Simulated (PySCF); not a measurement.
# Solver options tried on TlO

The same problem is solved with other solver options, one edit a run.

Computed with PySCF 2.14.0. Level: method and basis as typed in the scripts.

7 further runs of the same task are left out: 5 for a known fault of the program, 2 that didn't finish.

## Step 1: Where the work starts

TlO: 2 atoms, charge 0, spin multiplicity 2.

Bond lengths: Tl1–O2 1.928 Å.

## Step 2: The base run

input.py reads:

```python
from pyscf import gto, scf, mp

mol = gto.M(
    atom='Tl 0 0 0; O 0 0 1.928',
    basis='sbkjc',
    ecp={'Tl': 'sbkjc', 'O': 'sbkjc'},
    charge=0,
    spin=1,
    symmetry=True,
    verbose=4,
)
mf = scf.UHF(mol)
mf.kernel()
mp.MP2(mf, frozen=4).kernel()
mf.dip_moment()
print('orbital energies (hartree):', [e[max(0, n-3):n+3].round(4) for e, n in zip(mf.mo_energy, mol.nelec)])
```

Run with:

```console
> OMP_NUM_THREADS=1 python input.py
```

The log of this run is left out.

It gives: E(SCF) = -187.348322 Eh, 14 cycles, E(MP2) − E(SCF) = -0.18574 Eh, ⟨S²⟩ = 0.784, μ = 3.95 D (of the SCF density).

The bond length is a typed value, not an optimised one.

## Step 3: DIIS space 2

Variant 1 changes DIIS space: default → 2.

Changes to input.py since step 2:

```diff
@@ -12,2 +12,3 @@
 mf = scf.UHF(mol)
+mf.diis_space = 2
 mf.kernel()
```

Run with:

```console
> OMP_NUM_THREADS=1 python input.py
```

Standard output, cut to the lines that bear on the results:

```text
[lines on the frontier levels of each cycle are left out]
PySCF version 2.14.0

[INPUT] verbose = 4
[INPUT] num. atoms = 2
[INPUT] num. electrons = 27
[INPUT] charge = 0
[INPUT] spin (= nelec alpha-beta = 2S) = 1
[INPUT] symmetry True subgroup None
[INPUT] Mole.unit = angstrom
[INPUT] Symbol           X                Y                Z      unit          X                Y                Z       unit  Magmom
[INPUT]  1 Tl     0.000000000000   0.000000000000   0.000000000000 AA    0.000000000000   0.000000000000   0.000000000000 Bohr   0.0
[INPUT]  2 O      0.000000000000   0.000000000000   1.928000000000 AA    0.000000000000   0.000000000000   3.643391968161 Bohr   0.0

nuclear repulsion = 34.5831579750622
point group symmetry = Coov
symmetry origin: [0.         0.         0.32749591]
symmetry axis x: [1. 0. 0.]
symmetry axis y: [0. 1. 0.]
symmetry axis z: [0. 0. 1.]
num. orbitals of irrep A1 = 15
num. orbitals of irrep E1x = 9
num. orbitals of irrep E1y = 9
num. orbitals of irrep E2x = 3
num. orbitals of irrep E2y = 3
number of shells = 15
number of NR pGTOs = 73
number of NR cGTOs = 39
basis = sbkjc
ecp = {'Tl': 'sbkjc', 'O': 'sbkjc'}

******** <class 'pyscf.scf.uhf_symm.SymAdaptedUHF'> ********
method = SymAdaptedUHF
initial guess = minao
damping factor = 0
level_shift factor = 0
DIIS = <class 'pyscf.scf.diis.CDIIS'>
diis_start_cycle = 1
diis_space = 2
diis_damp = 0
SCF conv_tol = 1e-09
SCF conv_tol_grad = None
SCF max_cycles = 50
direct_scf = True
direct_scf_tol = 1e-13
number electrons alpha = 14  beta = 13
Freeze 0 electrons in irreps []
    27 free electrons in irreps A1 E1x E1y E2x E2y
Set gradient conv threshold to 3.16228e-05
init E= -186.863827044416

cycle= 1 E= -184.994461401799  delta_E= 1.87  |g|= 2.75  |ddm|= 4.03
cycle= 2 E= -186.727107578546  delta_E= -1.73  |g|= 1.54  |ddm|= 4.04
cycle= 3 E= -187.303019600632  delta_E= -0.576  |g|= 0.248  |ddm|= 1.52
cycle= 4 E= -187.321122683671  delta_E= -0.0181  |g|= 0.196  |ddm|= 0.385
cycle= 5 E= -187.342307516697  delta_E= -0.0212  |g|= 0.045  |ddm|= 0.172
cycle= 6 E= -187.345729025528  delta_E= -0.00342  |g|= 0.0264  |ddm|= 0.0835
cycle= 7 E= -187.347184236414  delta_E= -0.00146  |g|= 0.0164  |ddm|= 0.057
cycle= 8 E= -187.347899089666  delta_E= -0.000715  |g|= 0.0107  |ddm|= 0.0449
cycle= 9 E= -187.348138149991  delta_E= -0.000239  |g|= 0.00687  |ddm|= 0.0267
cycle= 10 E= -187.348229281688  delta_E= -9.11e-05  |g|= 0.00494  |ddm|= 0.0145
[... 7 lines of further cycles left out ...]
cycle= 18 E= -187.348322129584  delta_E= -2.83e-07  |g|= 0.000303  |ddm|= 0.000778
cycle= 19 E= -187.348322272353  delta_E= -1.43e-07  |g|= 0.00021  |ddm|= 0.000531
cycle= 20 E= -187.348322373339  delta_E= -1.01e-07  |g|= 0.000155  |ddm|= 0.000515
cycle= 21 E= -187.348322419241  delta_E= -4.59e-08  |g|= 0.000105  |ddm|= 0.000353
cycle= 22 E= -187.348322437  delta_E= -1.78e-08  |g|= 7.95e-05  |ddm|= 0.000182
cycle= 23 E= -187.348322446187  delta_E= -9.19e-09  |g|= 5.55e-05  |ddm|= 0.000125
cycle= 24 E= -187.348322453075  delta_E= -6.89e-09  |g|= 4.14e-05  |ddm|= 0.000126
cycle= 25 E= -187.348322456387  delta_E= -3.31e-09  |g|= 2.79e-05  |ddm|= 9.19e-05
cycle= 26 E= -187.348322457559  delta_E= -1.17e-09  |g|= 2.13e-05  |ddm|= 4.36e-05
cycle= 27 E= -187.348322458184  delta_E= -6.24e-10  |g|= 1.5e-05  |ddm|= 3.01e-05
Extra cycle  E= -187.348322458609  delta_E= -4.25e-10  |g|= 1.13e-05  |ddm|= 2.6e-05
converged SCF energy = -187.348322458609  <S^2> = 0.78424587  2S+1 = 2.0339576

******** <class 'pyscf.mp.ump2.UMP2'> ********
nocc = (np.int64(10), np.int64(9)), nmo = (35, 35)
frozen orbitals 4
E(UMP2) = -187.534059810457  E_corr = -0.185737351847781
E(SCS-UMP2) = -187.526191749686  E_corr = -0.177869291077149
E_corr(same-spin) = -0.0519409974694471
E_corr(oppo-spin) = -0.133796354378333
Dipole moment(X, Y, Z, Debye):  0.00000,  0.00000, -3.94878
orbital energies (hartree): [array([-0.4596, -0.4596, -0.3772,  0.0465,  0.0465,  0.1305]), array([-0.4218, -0.4019, -0.4019,  0.0514,  0.0514,  0.0577])]
```

Wall time 1.2 s (1 thread of Arm Neoverse V1, shared host).

Outcome: E(SCF) = -187.348322 Eh (no change), 27 cycles, E(MP2) − E(SCF) = -0.18574 Eh, ⟨S²⟩ = 0.784, μ = 3.95 D (of the SCF density).

## Step 4: DIIS space 4

Variant 2 changes DIIS space: default → 4.

Changes to input.py since step 2:

```diff
@@ -12,2 +12,3 @@
 mf = scf.UHF(mol)
+mf.diis_space = 4
 mf.kernel()
```

Run with:

```console
> OMP_NUM_THREADS=1 python input.py
```

Standard output, cut to the lines that bear on the results:

```text
[lines on the frontier levels of each cycle are left out]
[... 37 set-up lines left out, the same as in an earlier log ...]
diis_space = 4
[... 10 set-up lines left out, the same as in an earlier log ...]
init E= -186.863827044416

cycle= 1 E= -184.994461401799  delta_E= 1.87  |g|= 2.75  |ddm|= 4.03
cycle= 2 E= -186.727107578546  delta_E= -1.73  |g|= 1.54  |ddm|= 4.04
cycle= 3 E= -187.303019600632  delta_E= -0.576  |g|= 0.248  |ddm|= 1.52
cycle= 4 E= -187.328013799044  delta_E= -0.025  |g|= 0.15  |ddm|= 0.33
cycle= 5 E= -187.342977626247  delta_E= -0.015  |g|= 0.0373  |ddm|= 0.147
cycle= 6 E= -187.347078093331  delta_E= -0.0041  |g|= 0.0166  |ddm|= 0.121
cycle= 7 E= -187.34799670064  delta_E= -0.000919  |g|= 0.00881  |ddm|= 0.0631
cycle= 8 E= -187.348246817305  delta_E= -0.00025  |g|= 0.00459  |ddm|= 0.0373
cycle= 9 E= -187.348317213597  delta_E= -7.04e-05  |g|= 0.0013  |ddm|= 0.0278
cycle= 10 E= -187.348321417796  delta_E= -4.2e-06  |g|= 0.000627  |ddm|= 0.00566
cycle= 11 E= -187.348322029181  delta_E= -6.11e-07  |g|= 0.000405  |ddm|= 0.00123
cycle= 12 E= -187.348322312017  delta_E= -2.83e-07  |g|= 0.000203  |ddm|= 0.00116
cycle= 13 E= -187.348322414588  delta_E= -1.03e-07  |g|= 0.000108  |ddm|= 0.000554
cycle= 14 E= -187.348322445251  delta_E= -3.07e-08  |g|= 5.96e-05  |ddm|= 0.000317
cycle= 15 E= -187.348322455366  delta_E= -1.01e-08  |g|= 3.05e-05  |ddm|= 0.000221
cycle= 16 E= -187.348322457744  delta_E= -2.38e-09  |g|= 1.87e-05  |ddm|= 0.000105
cycle= 17 E= -187.348322458636  delta_E= -8.92e-10  |g|= 1.15e-05  |ddm|= 7.06e-05
Extra cycle  E= -187.348322458884  delta_E= -2.48e-10  |g|= 7.54e-06  |ddm|= 2.79e-05
converged SCF energy = -187.348322458884  <S^2> = 0.78425243  2S+1 = 2.033964

******** <class 'pyscf.mp.ump2.UMP2'> ********
nocc = (np.int64(10), np.int64(9)), nmo = (35, 35)
frozen orbitals 4
E(UMP2) = -187.534058057256  E_corr = -0.185735598372199
E(SCS-UMP2) = -187.526190263029  E_corr = -0.177867804144846
E_corr(same-spin) = -0.0519402852712994
E_corr(oppo-spin) = -0.1337953131009
Dipole moment(X, Y, Z, Debye):  0.00000,  0.00000, -3.94865
orbital energies (hartree): [array([-0.4596, -0.4596, -0.3772,  0.0465,  0.0465,  0.1305]), array([-0.4218, -0.4019, -0.4019,  0.0514,  0.0514,  0.0578])]
```

It took 1.1 s on 1 thread of Arm Neoverse V1, shared host.

Outcome: E(SCF) = -187.348322 Eh (no change), 17 cycles, E(MP2) − E(SCF) = -0.18574 Eh, ⟨S²⟩ = 0.784, μ = 3.95 D (of the SCF density).

## Step 5: Point-group symmetry off

Variant 3 changes point-group symmetry: on → off.

Changes to input.py since step 2:

```diff
@@ -8,3 +8,2 @@
     spin=1,
-    symmetry=True,
     verbose=4,
```

Run with:

```console
> OMP_NUM_THREADS=1 python input.py
```

Standard output:

```text
[... 7 set-up lines left out, the same as in an earlier log ...]
[INPUT] symmetry False subgroup None
[... 12 set-up lines left out, the same as in an earlier log ...]
******** <class 'pyscf.scf.uhf.UHF'> ********
method = UHF
[... 5 set-up lines left out, the same as in an earlier log ...]
diis_space = 8
[... 8 set-up lines left out, the same as in an earlier log ...]
init E= -186.863827044416
[... the frontier-level lines of each cycle are left out ...]

cycle= 1 E= -184.994461401799  delta_E= 1.87  |g|= 2.75  |ddm|= 4.03
cycle= 2 E= -186.727107578546  delta_E= -1.73  |g|= 1.54  |ddm|= 4.04
cycle= 3 E= -187.303019600632  delta_E= -0.576  |g|= 0.248  |ddm|= 1.52
cycle= 4 E= -187.328013799044  delta_E= -0.025  |g|= 0.15  |ddm|= 0.33
cycle= 5 E= -187.342977626247  delta_E= -0.015  |g|= 0.0373  |ddm|= 0.147
cycle= 6 E= -187.34707801038  delta_E= -0.0041  |g|= 0.0165  |ddm|= 0.121
cycle= 7 E= -187.34809232187  delta_E= -0.00101  |g|= 0.00766  |ddm|= 0.074
cycle= 8 E= -187.348309574703  delta_E= -0.000217  |g|= 0.00199  |ddm|= 0.049
cycle= 9 E= -187.34832124617  delta_E= -1.17e-05  |g|= 0.000626  |ddm|= 0.0109
cycle= 10 E= -187.348322153669  delta_E= -9.07e-07  |g|= 0.00029  |ddm|= 0.00195
cycle= 11 E= -187.348322406691  delta_E= -2.53e-07  |g|= 0.000107  |ddm|= 0.00104
cycle= 12 E= -187.348322451666  delta_E= -4.5e-08  |g|= 4.48e-05  |ddm|= 0.000462
cycle= 13 E= -187.348322458547  delta_E= -6.88e-09  |g|= 1.58e-05  |ddm|= 0.000216
cycle= 14 E= -187.348322459076  delta_E= -5.28e-10  |g|= 4.11e-06  |ddm|= 7.05e-05
Extra cycle  E= -187.348322459102  delta_E= -2.7e-11  |g|= 2.32e-06  |ddm|= 8.72e-06
converged SCF energy = -187.348322459102  <S^2> = 0.78425251  2S+1 = 2.0339641

******** <class 'pyscf.mp.ump2.UMP2'> ********
nocc = (np.int64(10), np.int64(9)), nmo = (35, 35)
frozen orbitals 4
E(UMP2) = -187.534058854991  E_corr = -0.185736395888413
E(SCS-UMP2) = -187.526190903974  E_corr = -0.177868444871298
E_corr(same-spin) = -0.0519406502247664
E_corr(oppo-spin) = -0.133795745663647
Dipole moment(X, Y, Z, Debye): -0.00000, -0.00000, -3.94874
orbital energies (hartree): [array([-0.4596, -0.4596, -0.3772,  0.0465,  0.0465,  0.1305]), array([-0.4218, -0.4019, -0.4019,  0.0514,  0.0514,  0.0577])]
```

It took 1.1 s on 1 thread of Arm Neoverse V1, shared host.

Outcome: E(SCF) = -187.348322 Eh (no change), 14 cycles, E(MP2) − E(SCF) = -0.18574 Eh, ⟨S²⟩ = 0.784, μ = 3.95 D (of the SCF density).

## Step 6: Smearing width 0.01 hartree

Variant 4 changes smearing width: none → 0.01 hartree; step after the SCF: mp2 → none.

Changes to input.py since step 2:

```diff
@@ -1,2 +1,2 @@
-from pyscf import gto, scf, mp
+from pyscf import gto, scf
 
@@ -12,4 +12,4 @@
 mf = scf.UHF(mol)
+mf = scf.addons.smearing_(mf, sigma=0.01, method='fermi')
 mf.kernel()
-mp.MP2(mf, frozen=4).kernel()
 mf.dip_moment()
```

Run with:

```console
> OMP_NUM_THREADS=1 python input.py
```

Standard output:

```text
[... 30 set-up lines left out, the same as in an earlier log ...]
******** <class 'pyscf.scf.smearing.SmearingSymAdaptedUHF'> ********
method = SmearingSymAdaptedUHF
[... 16 set-up lines left out, the same as in an earlier log ...]
init E= -186.863827044416
    sigma = 0.01  Optimized mu = 0.0878009603461  entropy = 1.76509996672
    Total E(T) = -184.880219727356  Free energy = -184.897870727023  E0 = -184.88904522719
cycle= 1 E= -184.880219727356  delta_E= 1.98  |g|= 3.82  |ddm|= 3.94
    sigma = 0.01  Optimized mu = -0.50059893546  entropy = 1.41270099809
    Total E(T) = -186.58740345737  Free energy = -186.601530467351  E0 = -186.59446696236
cycle= 2 E= -186.58740345737  delta_E= -1.71  |g|= 2.29  |ddm|= 3.95
    sigma = 0.01  Optimized mu = -0.28323596481  entropy = 1.38629436235
    Total E(T) = -187.17002649858  Free energy = -187.183889442204  E0 = -187.176957970392
cycle= 3 E= -187.17002649858  delta_E= -0.583  |g|= 0.451  |ddm|=  1.6
    sigma = 0.01  Optimized mu = -0.162426211497  entropy = 1.38629760905
    Total E(T) = -187.183629408586  Free energy = -187.197492384677  E0 = -187.190560896631
cycle= 4 E= -187.183629408586  delta_E= -0.0136  |g|= 0.39  |ddm|= 0.369
    sigma = 0.01  Optimized mu = -0.183339509902  entropy = 1.38629437996
    Total E(T) = -187.219607383843  Free energy = -187.233470327643  E0 = -187.226538855743
cycle= 5 E= -187.219607383843  delta_E= -0.036  |g|= 0.0224  |ddm|= 0.194
    sigma = 0.01  Optimized mu = -0.176632652395  entropy = 1.3862943878
    Total E(T) = -187.22067912661  Free energy = -187.234542070488  E0 = -187.227610598549
cycle= 6 E= -187.22067912661  delta_E= -0.00107  |g|= 0.0145  |ddm|= 0.0508
    sigma = 0.01  Optimized mu = -0.171764634176  entropy = 1.38629439998
    Total E(T) = -187.221005296491  Free energy = -187.234868240491  E0 = -187.227936768491
cycle= 7 E= -187.221005296491  delta_E= -0.000326  |g|= 0.00347  |ddm|= 0.0424
    sigma = 0.01  Optimized mu = -0.17129246634  entropy = 1.38629440095
    Total E(T) = -187.221011188907  Free energy = -187.234874132916  E0 = -187.227942660911
cycle= 8 E= -187.221011188907  delta_E= -5.89e-06  |g|= 0.000537  |ddm|= 0.00573
    sigma = 0.01  Optimized mu = -0.171164885429  entropy = 1.38629440134
    Total E(T) = -187.221011452855  Free energy = -187.234874396869  E0 = -187.227942924862
cycle= 9 E= -187.221011452855  delta_E= -2.64e-07  |g|= 5.48e-05  |ddm|= 0.00159
    sigma = 0.01  Optimized mu = -0.171173583461  entropy = 1.38629440129
    Total E(T) = -187.221011456802  Free energy = -187.234874400815  E0 = -187.227942928808
cycle= 10 E= -187.221011456802  delta_E= -3.95e-09  |g|= 1.29e-05  |ddm|= 0.000167
    sigma = 0.01  Optimized mu = -0.171171367755  entropy = 1.3862944013
    Total E(T) = -187.221011457051  Free energy = -187.234874401064  E0 = -187.227942929057
cycle= 11 E= -187.221011457051  delta_E= -2.49e-10  |g|= 2.31e-06  |ddm|= 4.29e-05
    sigma = 0.01  Optimized mu = -0.171171499035  entropy = 1.3862944013
    Total E(T) = -187.221011457056  Free energy = -187.234874401069  E0 = -187.227942929062
Extra cycle  E= -187.221011457056  delta_E= -5.09e-12  |g|= 1.62e-06  |ddm|= 4.41e-06
converged SCF energy = -187.221011457056  <S^2> = -7.1054274e-15  2S+1 = 1
Dipole moment(X, Y, Z, Debye):  0.00000,  0.00000, -4.68321
orbital energies (hartree): [array([-0.4275, -0.4275, -0.1712,  0.0443,  0.0443,  0.1441]), array([-0.4696, -0.4275, -0.4275, -0.1712,  0.0443,  0.0443])]
```

Wall time 0.97 s (1 thread of Arm Neoverse V1, shared host).

Outcome: E(SCF) = -187.221011 Eh, 11 cycles, ⟨S²⟩ = 0.000, μ = 4.68 D.

Smearing with one chemical potential does not keep the typed spin. The energy is that at the smeared occupations, without the entropy term. Smearing with one chemical potential need not keep the typed spin, and ⟨S²⟩ has no meaning at fractional occupations. Both spins end with the same levels: the smearing has lost the typed open shell.

## Step 7: Convergence threshold 1e-16 hartree

Variant 5 changes convergence threshold: default → 1e-16 hartree.

Changes to input.py since step 2:

```diff
@@ -12,2 +12,3 @@
 mf = scf.UHF(mol)
+mf.conv_tol = 1e-16
 mf.kernel()
```

Run with:

```console
> OMP_NUM_THREADS=1 python input.py
```

Standard output, cut to the lines that bear on the results:

```text
[lines on the frontier levels of each cycle are left out]
[... 39 set-up lines left out, the same as in an earlier log ...]
SCF conv_tol = 1e-16
[... 7 set-up lines left out, the same as in an earlier log ...]
Set gradient conv threshold to 1e-08
init E= -186.863827044416

cycle= 1 E= -184.994461401799  delta_E= 1.87  |g|= 2.75  |ddm|= 4.03
cycle= 2 E= -186.727107578546  delta_E= -1.73  |g|= 1.54  |ddm|= 4.04
cycle= 3 E= -187.303019600632  delta_E= -0.576  |g|= 0.248  |ddm|= 1.52
cycle= 4 E= -187.328013799044  delta_E= -0.025  |g|= 0.15  |ddm|= 0.33
cycle= 5 E= -187.342977626247  delta_E= -0.015  |g|= 0.0373  |ddm|= 0.147
cycle= 6 E= -187.34707801038  delta_E= -0.0041  |g|= 0.0165  |ddm|= 0.121
cycle= 7 E= -187.34809232187  delta_E= -0.00101  |g|= 0.00766  |ddm|= 0.074
cycle= 8 E= -187.348309574702  delta_E= -0.000217  |g|= 0.00199  |ddm|= 0.049
cycle= 9 E= -187.34832124617  delta_E= -1.17e-05  |g|= 0.000626  |ddm|= 0.0109
cycle= 10 E= -187.348322153669  delta_E= -9.07e-07  |g|= 0.00029  |ddm|= 0.00195
cycle= 11 E= -187.348322406691  delta_E= -2.53e-07  |g|= 0.000107  |ddm|= 0.00104
cycle= 12 E= -187.348322451666  delta_E= -4.5e-08  |g|= 4.48e-05  |ddm|= 0.000462
cycle= 13 E= -187.348322458547  delta_E= -6.88e-09  |g|= 1.58e-05  |ddm|= 0.000216
cycle= 14 E= -187.348322459075  delta_E= -5.28e-10  |g|= 4.11e-06  |ddm|= 7.05e-05
cycle= 15 E= -187.348322459113  delta_E= -3.75e-11  |g|= 1.57e-06  |ddm|= 1.63e-05
cycle= 16 E= -187.348322459117  delta_E= -4.6e-12  |g|= 3.41e-07  |ddm|= 6.04e-06
cycle= 17 E= -187.348322459118  delta_E= -6.54e-13  |g|= 5.11e-08  |ddm|= 1.19e-06
cycle= 18 E= -187.348322459118  delta_E= 2.27e-13  |g|= 1.11e-08  |ddm|= 1.96e-07
cycle= 19 E= -187.348322459118  delta_E=    0  |g|= 6.7e-09  |ddm|= 2.79e-08
Extra cycle  E= -187.348322459118  delta_E= -2.56e-13  |g|= 2.9e-09  |ddm|= 1.62e-08
converged SCF energy = -187.348322459118  <S^2> = 0.78425524  2S+1 = 2.0339668

******** <class 'pyscf.mp.ump2.UMP2'> ********
nocc = (np.int64(10), np.int64(9)), nmo = (35, 35)
frozen orbitals 4
E(UMP2) = -187.534058897058  E_corr = -0.185736437939774
E(SCS-UMP2) = -187.526190913538  E_corr = -0.17786845441992
E_corr(same-spin) = -0.0519406974320868
E_corr(oppo-spin) = -0.133795740507687
Dipole moment(X, Y, Z, Debye):  0.00000,  0.00000, -3.94872
orbital energies (hartree): [array([-0.4596, -0.4596, -0.3772,  0.0465,  0.0465,  0.1305]), array([-0.4218, -0.4019, -0.4019,  0.0514,  0.0514,  0.0577])]
```

Wall time 1.2 s (1 thread of Arm Neoverse V1, shared host).

Result: E(SCF) = -187.348322 Eh (no change), 19 cycles, E(MP2) − E(SCF) = -0.18574 Eh, ⟨S²⟩ = 0.784, μ = 3.95 D (of the SCF density).

## Step 8: Second-order solver on

Variant 6 changes second-order solver: off → on.

Changes to input.py since step 2:

```diff
@@ -12,2 +12,3 @@
 mf = scf.UHF(mol)
+mf = mf.newton()
 mf.kernel()
```

Run with:

```console
> OMP_NUM_THREADS=1 python input.py
```

Standard output, cut to the lines that bear on the results:

```text
[... 32 set-up lines left out, the same as in an earlier log ...]
******** <class 'pyscf.soscf.newton_ah.SecondOrderSymAdaptedUHF'> ********
method = SecondOrderSymAdaptedUHF
[... 13 set-up lines left out, the same as in an earlier log ...]
******** <class 'pyscf.scf.uhf_symm.SymAdaptedUHF'> Newton solver flags ********
SCF tol = 1e-09
conv_tol_grad = None
max. SCF cycles = 50
[... 2 set-up lines left out, the same as in an earlier log ...]
max_cycle_inner = 12
max_stepsize = 0.05
ah_start_tol = 1e+09
ah_level_shift = 0
ah_conv_tol = 1e-12
ah_lindep = 1e-14
ah_start_cycle = 1
ah_max_cycle = 40
ah_grad_trust_region = 2.5
kf_interval = 4
kf_trust_region = 5
canonicalization = True
Set conv_tol_grad to 3.16228e-05
[... 1 set-up line left out, the same as in an earlier log ...]
[... 1 set-up line left out, the same as in an earlier log ...]
[... 1 set-up line left out, the same as in an earlier log ...]
[... 1 set-up line left out, the same as in an earlier log ...]
Initial guess E= -184.994461401799  |g|= 2.74987
macro= 0  E= -187.089690346691  delta_E= -2.09523  |g|= 0.784449  3 KF 15 JK
macro= 1  E= -187.346852933568  delta_E= -0.257163  |g|= 0.163486  3 KF 9 JK
macro= 2  E= -187.348322459036  delta_E= -0.00146953  |g|= 4.93133e-05  4 KF 15 JK
macro= 3  E= -187.348322459036  delta_E= -4.54747e-13  |g|= 1.04228e-05  1 KF 2 JK
Canonicalize SCF orbitals
macro X = 4  E=-187.348322459036  |g|= 1.04228e-05  total 12 KF 46 JK
converged SCF energy = -187.348322459036  <S^2> = 0.78425715  2S+1 = 2.0339687

******** <class 'pyscf.mp.ump2.UMP2'> ********
nocc = (np.int64(10), np.int64(9)), nmo = (35, 35)
frozen orbitals 4
E(UMP2) = -187.53405930653  E_corr = -0.185736847493809
E(SCS-UMP2) = -187.526191254064  E_corr = -0.177868795028371
E_corr(same-spin) = -0.0519408714971531
E_corr(oppo-spin) = -0.133795975996656
Dipole moment(X, Y, Z, Debye):  0.00000,  0.00000, -3.94878
orbital energies (hartree): [array([-0.4596, -0.4596, -0.3772,  0.0465,  0.0465,  0.1305]), array([-0.4218, -0.4019, -0.4019,  0.0514,  0.0514,  0.0577])]
```

It took 1.2 s on 1 thread of Arm Neoverse V1, shared host.

This run: E(SCF) = -187.348322 Eh (no change), 4 macro-iterations, E(MP2) − E(SCF) = -0.18574 Eh, ⟨S²⟩ = 0.784, μ = 3.95 D (of the SCF density).

## Step 9: All runs together

```tsv
run	E(SCF) (hartree)	from base (eV)	cycles	gap, α spin (eV)	SCF dipole (D)	after the SCF
base	-187.348322	0	14	11.53	3.95	MP2 correlation -5.054 eV, core frozen
DIIS space 2	-187.348322	0.0000	27	11.53	3.95	MP2 correlation -5.054 eV, core frozen
DIIS space 4	-187.348322	0.0000	17	11.53	3.95	MP2 correlation -5.054 eV, core frozen
point-group symmetry off	-187.348322	0.0000	14	11.53	3.95	MP2 correlation -5.054 eV, core frozen
smearing width 0.01 hartree	-187.221011	not comparable	11	n/a	4.68	n/a
convergence threshold 1e-16 hartree	-187.348322	0.0000	19	11.53	3.95	MP2 correlation -5.054 eV, core frozen
second-order solver on	-187.348322	0.0000	4 macro	11.53	3.95	MP2 correlation -5.054 eV, core frozen
```

Wall time on 1 thread of Arm Neoverse V1, shared host, start-up included: base 1.1 s; DIIS space 2 1.2 s; DIIS space 4 1.1 s; point-group symmetry off 1.1 s; smearing width 0.01 hartree 0.97 s; convergence threshold 1e-16 hartree 1.2 s; second-order solver on 1.2 s.

Distance from each run's final energy (log10 hartree) by cycle:

```tsv
run	cycle 1	cycle 2	cycle 3	cycle 5	cycle 8	cycle 12
base	0.4	-0.2	-1.3	-2.3	-4.9	-8.1
DIIS space 2	0.4	-0.2	-1.3	-2.2	-3.4	-4.7
DIIS space 4	0.4	-0.2	-1.3	-2.3	-4.1	-6.8
point-group symmetry off	0.4	-0.2	-1.3	-2.3	-4.9	-8.1
smearing width 0.01 hartree	0.4	-0.2	-1.3	-2.9	-6.6	done
convergence threshold 1e-16 hartree	0.4	-0.2	-1.3	-2.3	-4.9	-8.1
second-order solver on	-0.6	-2.8	< -11	done	done	done
```

**Reading.** With DIIS space 2 or DIIS space 4 or point-group symmetry off or convergence threshold 1e-16 hartree or second-order solver on the SCF ends at the base energy. The base needs 14 cycles and the run with DIIS space 2 needs 27.
